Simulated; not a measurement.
# MnPt: magnetic order and moments, part 2 of 3

Aim, for MnPt: find which magnetic order is lowest.

DFT PBE, scalar-relativistic, plane waves, PAW for the base; runs at other levels say so in their headings and inputs.

### Step 3. Start: ferromagnetic, with r2SCAN

The input, input.yaml:

```yaml
crystal:
  lattice:
    - [1.7979363521, 1.7979363521, 3.8202899192]
    - [1.7979363521, 3.8202899192, 1.7979363521]
    - [3.8202899192, 1.7979363521, 1.7979363521]
  atoms:
    - { symbol: Mn, position: [0.0, 0.0, 0.0], spin: 4.0 }
    - { symbol: Pt, position: [0.5, 0.5, 0.5] }
basis:
  ecutwfc: 500
kpoints:
  mp_grid: { grid: [18, 18, 18] }
hamiltonian:
  xc: r2scan
scf:
  occupations: { method: gaussian, width: 0.1 }
  lower_state_search: "off"
output:
  forces: true
  stress: true
  eigenvalues: true
  populations: true
magnetization:
  spin_polarized: true
```

Launch:

```console
> dft run input.yaml --threads 1 --pin off --max-ram 2560MiB --backend cpu --events-out ev --progress --plain --runs-dir out
```

The program printed:

```text
Warning: RAYON_NUM_THREADS=1 ignored (pool sized by the plan → 1); use --threads N
basis.fft_grid_basis auto: the FFT boxes are laid along the combinations [[1, 0, -1], [0, 1, -1], [0, 0, 1]] of the cell's own vectors, 2.860, 2.860 and 4.589 Å long. The dense box has 24×24×36 points. Along the cell's own vectors, as sized, it would have 36×36×36, 2.25 times as many. Of the 12 symmetry operations that the crystal satisfies within crystal.symmetry.tolerance (time reversal apart; of a slab, those that keep its plane) the dense box along the cell's own vectors carries 12, and the one as laid loses 8 of those. basis.fft_grid_basis: typed keeps the cell's own vectors: state it where this run's energies or levels are differenced outside the engine with another run's, or held beside a run that keeps those vectors.
Engine: dft, x86_64-unknown-linux-gnu
Pseudopotentials: kind: paw
Pseudopotential: Mn, paw, valence charge 15, recommended cutoff 500 eV (meta_gga), Mn.paw
Pseudopotential: Pt, paw, valence charge 18, recommended cutoff 500 eV (meta_gga), Pt.paw
Functional definition: r2SCAN
  parameter k0 = 0.174
  parameter k1 = 0.065
  parameter a1 = 4.9479
  exchange = r2scan_x(k0 = k0, k1 = k1, a1 = a1)
  correlation = r2scan_c
Crystal: 2 atoms, lattice volume = 30.331 Å³
Basis set: ecut = 500 eV, 765 PW (Γ), FFT grids on a1−a3, a2−a3, a3, exchange–correlation on 96×96×144 points (64 copies of the dense FFT grid, shifted against one another)
Bands: 23, of which v1, the nominal top of the filled ones, is band 17 counted from 1 (16 counted from 0)
Symmetry: 12 space group operations
Space group: R-3m (ITA 166), of the structure as read, at distance tolerance 3.1e-5 Å
Magnetic group: BNS 166.97 (UNI 1327), of the structure as read, at distance tolerance 3.1e-5 Å
k-points: 580 of 5832
Non-local potential: Mn, projectors of the file, l = 0: 3, l = 1: 2, l = 2: 3, l = 3: 1
Non-local potential: Pt, projectors of the file, l = 0: 3, l = 1: 2, l = 2: 2, l = 3: 1
PAW form: soft (Blöchl's): semilocal exchange-correlation on the pseudo side does not see the compensation charge
PAW frozen core: Mn, regenerated for the run's functional (the file was generated under x = pbe(κ = 0.804, μ = 0.2195149727645171), c = pbe(β = 0.06672455060314922))
PAW frozen core: Pt, regenerated for the run's functional (the file was generated under x = pbe(κ = 0.804, μ = 0.2195149727645171), c = pbe(β = 0.06672455060314922))
PAW one-centre angular grid: Mn, 590 points (default); XC on 160 Gauss nodes
PAW one-centre angular grid: Pt, 590 points (default); XC on 160 Gauss nodes
Initial density: superposition of atomic densities (chi_scale 0.1, normalization cell)
Starting moments: Σ|m| = 4 μB on 1 of 2 sites
Initial wavefunctions: pseudopotential atomic-orbital guess
Functional: x = r2scan, c = r2scan; τ floored in thin density (d = 2e-4 eV/Å³)
SCF iter   1: F=-16432.490200 eV  HF=-16442.413530 eV  |F-HF|=9.92e0  |Δ(HF+E_count)|=         —  Δρ=8.43e-2 (↑6.40e-2 ↓8.43e-2)  dr2=1.12e1  dr2_τ=1.12e-1  dr2_m=8.18e-2  M=3.854 μB ∫|m|=3.917 μB  β_m=0.30  ethr=3.10e-3  ⟨swp⟩=4.7  Hψ=104020  notcnv=0
preconditioner: auto → Kerker (q_TF=auto, 2.767 Å⁻¹)  [metal: Δε(μ)=0.001 eV  Ē_g=9.305 eV  σ=0.100 eV  W_gap=0.00  n_scr=14 (ndim 8)  ℏωp=27.8 eV  f_vac=0.000  D(μ)=1.78/eV (n_scr^D=22)]
spin=Collinear: Kerker preconditioning applied to the charge; magnetization (m = ρ↑ − ρ↓) channel mixes plain (no charge-response kernel on spin).
SCF iter   2: F=-16441.371042 eV  HF=-16441.464551 eV  |F-HF|=9.35e-2  |Δ(HF+E_count)|=   9.49e-1  Δρ=3.09e-2 (↑1.24e-2 ↓3.09e-2)  dr2=3.59e-1  dr2_τ=5.61e-2  dr2_m=7.31e-2  M=4.198 μB ∫|m|=4.244 μB  β_m=0.30  ethr=3.10e-3  ⟨swp⟩=2.9  Hψ=59018  notcnv=0  defer=1685  κ⁻¹=1.0e0(r=1)
SCF iter   3: F=-16441.510499 eV  HF=-16441.528043 eV  |F-HF|=1.75e-2  |Δ(HF+E_count)|=   6.35e-2  Δρ=2.26e-2 (↑1.19e-2 ↓2.26e-2)  dr2=1.41e-1  dr2_τ=3.47e-3  dr2_m=5.90e-2  M=4.214 μB ∫|m|=4.280 μB  β_m=1.20  ethr=1.09e-3  ⟨swp⟩=2.3  Hψ=44922  notcnv=0  defer=1695
Mixer restart at iter 3: flushing history
spin-set hold released at iteration 3 (the charge has settled, or the pull on large starting moments outlasts its swing): the magnetisation degrees of freedom join the quasi-Newton model from the next iteration; the mixer history was flushed
SCF iter   4: F=-16441.557940 eV  HF=-16441.553946 eV  |F-HF|=3.99e-3  |Δ(HF+E_count)|=   2.59e-2  Δρ=9.49e-3 (↑6.94e-3 ↓9.49e-3)  dr2=7.91e-2  dr2_τ=1.07e-3  dr2_m=1.10e-3  M=4.226 μB ∫|m|=4.352 μB  β_m=1.20  ethr=4.26e-4  ⟨swp⟩=2.1  Hψ=47195  notcnv=0  defer=1695  κ⁻¹=1.0e0(r=1)
SCF iter   5: F=-16441.593539 eV  HF=-16441.581679 eV  |F-HF|=1.19e-2  |Δ(HF+E_count)|=   2.77e-2  Δρ=5.74e-3 (↑5.52e-3 ↓5.74e-3)  dr2=2.39e-2  dr2_τ=5.64e-4  dr2_m=1.32e-3  M=4.239 μB ∫|m|=4.387 μB  β_m=1.20  ethr=2.40e-4  ⟨swp⟩=2.2  Hψ=39719  notcnv=0  defer=1674  κ⁻¹=3.1e-1(r=2)
SCF iter   6: F=-16441.602952 eV  HF=-16441.597613 eV  |F-HF|=5.34e-3  |Δ(HF+E_count)|=   1.59e-2  Δρ=3.10e-3 (↑2.94e-3 ↓3.10e-3)  dr2=6.24e-3  dr2_τ=1.97e-4  dr2_m=3.30e-4  M=4.268 μB ∫|m|=4.418 μB  β_m=1.20  ethr=7.25e-5  ⟨swp⟩=2.2  Hψ=46087  notcnv=0  defer=1657  κ⁻¹=1.9e-2(r=3)
SCF iter   7: F=-16441.605018 eV  HF=-16441.600375 eV  |F-HF|=4.64e-3  |Δ(HF+E_count)|=   2.76e-3  Δρ=2.23e-3 (↑2.09e-3 ↓2.23e-3)  dr2=2.70e-3  dr2_τ=5.09e-5  dr2_m=5.60e-5  M=4.272 μB ∫|m|=4.410 μB  β_m=1.20  ethr=1.89e-5  ⟨swp⟩=2.3  Hψ=41059  notcnv=0  defer=1654  κ⁻¹=8.4e-3(r=4)
SCF iter   8: F=-16441.605734 eV  HF=-16441.605147 eV  |F-HF|=5.87e-4  |Δ(HF+E_count)|=   4.77e-3  Δρ=9.93e-4 (↑7.72e-4 ↓9.93e-4)  dr2=4.92e-4  dr2_τ=1.61e-5  dr2_m=1.55e-5  M=4.280 μB ∫|m|=4.421 μB  β_m=1.20  ethr=8.17e-6  ⟨swp⟩=2.0  Hψ=47244  notcnv=0  defer=1653  κ⁻¹=1.2e-3(r=5)
SCF iter   9: F=-16441.605837 eV  HF=-16441.605718 eV  |F-HF|=1.20e-4  |Δ(HF+E_count)|=   5.70e-4  Δρ=4.42e-4 (↑3.77e-4 ↓4.42e-4)  dr2=2.13e-4  dr2_τ=2.31e-6  dr2_m=1.13e-6  M=4.283 μB ∫|m|=4.425 μB  β_m=1.20  ethr=1.49e-6  ⟨swp⟩=2.0  Hψ=36659  notcnv=0  defer=1652  κ⁻¹=8.5e-4(r=6)
SCF iter  10: F=-16441.605890 eV  HF=-16441.605860 eV  |F-HF|=3.05e-5  |Δ(HF+E_count)|=   1.42e-4  Δρ=2.49e-4 (↑2.47e-4 ↓2.49e-4)  dr2=9.25e-5  dr2_τ=5.30e-7  dr2_m=8.05e-7  M=4.283 μB ∫|m|=4.427 μB  β_m=1.20  ethr=6.47e-7  ⟨swp⟩=2.1  Hψ=36638  notcnv=0  defer=1652  κ⁻¹=8.6e-5(r=7)
SCF iter  11: F=-16441.605934 eV  HF=-16441.605920 eV  |F-HF|=1.48e-5  |Δ(HF+E_count)|=   5.99e-5  Δρ=1.08e-4 (↑1.08e-4 ↓8.96e-5)  dr2=8.64e-6  dr2_τ=1.36e-7  dr2_m=4.98e-7  M=4.282 μB ∫|m|=4.427 μB  β_m=1.20  ethr=2.80e-7  ⟨swp⟩=2.5  Hψ=44076  notcnv=0  defer=1652  κ⁻¹=2.2e-5(r=8)
SCF iter  12: F=-16441.605938 eV  HF=-16441.605927 eV  |F-HF|=1.05e-5  |Δ(HF+E_count)|=   7.24e-6  Δρ=7.39e-5 (↑7.39e-5 ↓7.32e-5)  dr2=3.05e-6  dr2_τ=9.25e-8  dr2_m=1.43e-8  M=4.282 μB ∫|m|=4.426 μB  β_m=1.20  ethr=2.62e-8  ⟨swp⟩=2.3  Hψ=43976  notcnv=0  defer=1652  κ⁻¹=1.5e-5(r=8)
SCF iter  13: F=-16441.605939 eV  HF=-16441.605936 eV  |F-HF|=3.23e-6  |Δ(HF+E_count)|=   8.57e-6  Δρ=4.61e-5 (↑4.57e-5 ↓4.61e-5)  dr2=1.21e-6  dr2_τ=3.57e-8  dr2_m=3.18e-8  M=4.281 μB ∫|m|=4.426 μB  β_m=1.20  ethr=9.23e-9  ⟨swp⟩=2.0  Hψ=43460  notcnv=0  defer=1652  κ⁻¹=9.2e-6(r=8)
SCF iter  14: F=-16441.605940 eV  HF=-16441.605939 eV  |F-HF|=3.02e-7  |Δ(HF+E_count)|=   3.76e-6  Δρ=1.95e-5 (↑1.95e-5 ↓1.92e-5)  dr2=1.71e-7  dr2_τ=3.86e-9  dr2_m=5.70e-9  M=4.281 μB ∫|m|=4.426 μB  β_m=1.20  ethr=3.67e-9  ⟨swp⟩=2.0  Hψ=44305  notcnv=0  defer=1652  κ⁻¹=9.6e-6(r=8)
SCF iter  15: F=-16441.605940 eV  HF=-16441.605940 eV  |F-HF|=1.67e-7  |Δ(HF+E_count)|=   2.16e-7  Δρ=1.18e-5 (↑1.18e-5 ↓1.15e-5)  dr2=5.75e-8  dr2_τ=1.40e-9  dr2_m=3.57e-10  M=4.281 μB ∫|m|=4.426 μB  β_m=1.20  ethr=3.03e-10  ⟨swp⟩=7.6  Hψ=111535  notcnv=0  κ⁻¹=1.0e-5(r=8)
SCF iter  16: F=-16441.605940 eV  HF=-16441.605940 eV  |F-HF|=3.98e-8  |Δ(HF+E_count)|=   1.54e-7  Δρ=4.62e-6 (↑4.62e-6 ↓4.38e-6)  dr2=1.43e-8  dr2_τ=3.95e-10  dr2_m=3.90e-10  M=4.281 μB ∫|m|=4.426 μB  ethr=1.74e-10  ⟨swp⟩=4.3  Hψ=87572  notcnv=0
SCF 1 converged in 16 iterations: F = -16441.605940 eV  dr2 = 1.43e-8
this state was not tested for a lower state beside it, because the mixer in use, unlike msr1, does not test its closes by its own steps (another_mixer; see scf.mixing.algorithm and scf.lower_state_search)
SCF converged after 16 iterations
Magnetization: 4.2812 μB (18.6406 up, 14.3594 down)
Absolute magnetization: 4.4270 μB (∫|ρ↑−ρ↓|, with the PAW one-centre terms)
Spin contamination: 0.1318 ħ² per cell (⟨S²⟩ above its minimum at these occupations)
Per-site moments (μB) at R_I (Å): [(3.930806652095029, 1.115268973590969), (0.29888342671025664, 1.115268973590969)]
Free energy (F): -16441.605940 eV
Harris-Foulkes:  -16441.605940 eV  (|F-HF|=3.98e-8)
Internal energy: -16441.598860 eV  (E = F + TS)
E sigma→0 (E₀):  -16441.602400 eV
Entropy (-TS):   -0.007080 eV (-3.540 meV/atom)
Fermi energy:    18.597299 eV
--- Per-component energies (eV) ---
  E_band       = -429.285480
  E_kinetic    = 938.924678
  E_local      = -3447.774009  (includes V_loc(G=0)·N_el)
  E_nonlocal   = 452.564065
  E_hartree    = 1356.080667
  E_xc         = -358.644216
  E_vxc        = -497.602728  (∫ρ·V_xc dr)
  E_paw        = -10795.359767  (= ΣΔE_a)
  E_vpaw       = -620.364560  (= ΣTr[D̂ρ^β])
  E_aug_tail   = 0.000144  (compensation charges beyond the density's cutoff)
  E_vtau       = 32.805423  (kinetic-family band-sum trace: ∫τ·v_τ [+ j·A + Jᵃ·Aᵃ] dr)
  E_ewald      = -4586.875885
  E_core_change = -0.514538  (= ΣΔE_core)
  E_smearing   = -0.007080  (= −TS)
  E_closure    = 0.000000  (closes the sum)
  Σ components = -16441.605940   (vs F -16441.605940, Δ=0.00e0)
--- Forces (eV/Å), atoms counted from 1 ---
  atom   1  Mn    -0.00000000     0.00000000     0.00000000
  atom   2  Pt     0.00000000     0.00000000     0.00000000
  max |Σ_I F_I| component: 1.47e-29 eV/Å
--- Stress (GPa, compression-positive) ---
       -0.764796      -0.019912      -0.019912
       -0.019912      -0.764796      -0.019912
       -0.019912      -0.019912      -0.764796
  P = ⅓ Tr σ = -0.7648 GPa (-7.648 kbar)
--- Band table (eV; the first three rows and the last of 1160) ---
  k-point 0 ↑: bands = ["-82.0198", "-65.9767", "-35.7074", "-35.5255", "-35.5255", "-33.4691", "-33.3767", "-33.3767", "9.0975", "12.2621", "14.5706", "14.5706", "15.0961", "15.0961", "15.6833", "16.5594", "16.5594", "18.0219", "18.0219", "18.8449", "24.9500", "33.5780", "35.6145"]
  k-point 1 ↑: bands = ["-82.0193", "-65.9762", "-35.7058", "-35.5339", "-35.5275", "-33.4692", "-33.3807", "-33.3777", "9.2022", "12.3315", "14.5242", "14.6316", "15.0460", "15.1240", "15.7035", "16.5242", "16.5746", "17.4929", "17.9911", "19.4631", "24.9717", "33.6603", "35.5104"]
  k-point 2 ↑: bands = ["-82.0179", "-65.9748", "-35.7012", "-35.5581", "-35.5335", "-33.4697", "-33.3921", "-33.3806", "9.5100", "12.5316", "14.3963", "14.8043", "14.8996", "15.2081", "15.7581", "16.4331", "16.6233", "16.8058", "17.9025", "20.4042", "25.0582", "33.4136", "34.9082"]
  k-point 579 ↓: bands = ["-81.7753", "-60.4291", "-35.3609", "-35.2244", "-35.2244", "-27.9485", "-27.8491", "-27.8491", "10.5332", "13.1022", "14.8429", "15.3152", "15.3152", "16.9373", "16.9373", "19.7679", "20.4221", "20.4221", "21.6033", "21.6033", "33.2856", "34.8366", "35.3329"]
--- Löwdin populations: 2 sites ---
  site symbol       q [e]    m [muB]
     0     Mn     14.5039     4.0793
     1     Pt     18.1343     0.2767
  spilling = 0.010965 (of n_electrons = 33.000000)
```

It took 53 s on 1 thread of AMD EPYC 9R45 (Zen 5), shared host; peak memory 1.1 GiB.

Read-out: -8220.8012 eV/atom at zero smearing, pressure -0.76 GPa and no gap on the mesh. Site moments in spheres: Mn +3.93, Pt +0.30 μB; cell moment 4.28 μB. The log warns that the state wasn't tested for a lower one.

(Part 2 of 3 ends here.)
